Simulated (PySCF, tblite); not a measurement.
# C₅H₁₁FGeO: geometry, infrared bands and NMR shifts

Aim: predict the infrared bands and NMR shifts of C₅H₁₁FGeO (`C=C(C)CC[O][GeH2][F]`).

The runs use tblite 0.8.0 and PySCF 2.14.0, with density-fitted response routines of our own; the level of theory stands in each step. All values are computed, except where a source is named. Atoms count from 0, in the outputs and in this text.

**1. The molecule as given**

19 atoms, charge 0, multiplicity 1; geometry from: force field or distance geometry start.

Bonds of the start (Å): C0–C1 1.33, C1–C2 1.49, C1–C3 1.47, C3–C4 1.50, C4–O5 1.38, O5–Ge6 1.80, Ge6–F7 1.76, C0–H8 1.09, C0–H9 1.07, C2–H10 1.10, C2–H11 1.10, C2–H12 1.11, C3–H13 1.11, C3–H14 1.14, C4–H15 1.12, C4–H16 1.11, Ge6–H17 1.56, Ge6–H18 1.54.

**2. Relaxing the molecule with GFN2-xTB**

Job settings and geometry (Å):

```
{"job": {"kind": "relax", "xc": "GFN2-xTB", "basis": "xTB"}, "charge": 0, "multiplicity": 1}
C     -0.855700    -1.454400     0.187800
C     -1.190700    -0.342400    -0.462000
C     -2.575100    -0.295800    -1.014200
C     -0.331100     0.830200    -0.675600
C      1.004600     0.625300    -0.029800
O      0.827500     0.440400     1.331000
Ge     2.482200     0.216500     2.013000
F      2.675700     1.405700     3.291400
H     -1.623200    -2.231000     0.258400
H      0.090000    -1.652300     0.654500
H     -3.293600    -0.913800    -0.460100
H     -2.880300     0.761900    -0.956300
H     -2.478300    -0.624100    -2.073700
H     -0.251700     1.105400    -1.751200
H     -0.847000     1.708900    -0.174200
H      1.639900     1.543000    -0.115300
H      1.572800    -0.248000    -0.419500
H      2.525700    -1.244200     2.549900
H      3.498600     0.378100     0.868800
```

Command:

```console
> OMP_NUM_THREADS=1 python probes_run.py task.json out
```

This one command runs all jobs of the session in turn.

**Question.** This job is followed by: GFN2-xTB harmonic vibrations, gas phase; GIAO PBE0/pcSseg-1 NMR shielding, non-relativistic, gas phase. Predict these results of the whole session: strongest single infrared mode (GFN2-xTB); zero-point energy (GFN2-xTB); 13C shifts against TMS (PBE0/pcSseg-1); 1H shifts against TMS (PBE0/pcSseg-1, means over atoms taken as alike); 17O shifts against H2O (PBE0/pcSseg-1); 73Ge shifts against GeMe4 (PBE0/pcSseg-1); 19F shifts against CFCl3 (PBE0/pcSseg-1); surface potential, least and greatest.

**Answer**, as computed:

| quantity | value |
| --- | --- |
| strongest single infrared mode (GFN2-xTB) | 2039 cm⁻¹, 388 km/mol |
| zero-point energy (GFN2-xTB) | 90.8 kcal/mol |
| 13C shifts against TMS (PBE0/pcSseg-1) | 154.5, 115.7, 67.4, 42.2, 29.6 ppm |
| 1H shifts against TMS (PBE0/pcSseg-1, means over atoms taken as alike) | 5.52, 5.47, 5.24, 4.56, 2.32, 2.03 ppm |
| 17O shifts against H2O (PBE0/pcSseg-1) | 70.3 ppm |
| 73Ge shifts against GeMe4 (PBE0/pcSseg-1) | 1 ppm |
| 19F shifts against CFCl3 (PBE0/pcSseg-1) | -192.3 ppm |
| surface potential, least and greatest | -1.41 V and 1.35 V |

**Reading.** The optimisation took 256 steps and gained 1.051 eV; among the close pairs (by a distance rule), O5–Ge6 changed most, from 1.804 to 1.719 Å. No mode is imaginary among the 51: a minimum at this level. The strongest single mode, at 2039 cm⁻¹, moves mainly H18. GFN2-xTB is a fitted tight-binding method: band positions and strengths are rough. Its intensities can rank the bands wrongly. C1 (fully substituted alkene carbon) lies farthest downfield among carbon, at 154.5 ppm; an sp2 carbon of a C=C bond. At PBE0/pcSseg-1: The largest span, 255 ppm, is at C1, where the paramagnetic term is -231 ppm. Spin-orbit coupling is left out, which matters for shieldings and couplings at and beside the heavy atoms.

Wall times with 19 atoms in the input: PBE0/pcSseg-1 NMR shielding in PySCF, 50 s, on one thread of Arm Neoverse V2. Each time covers all that its run computed. The hosts were shared with other jobs, which can slow a run.
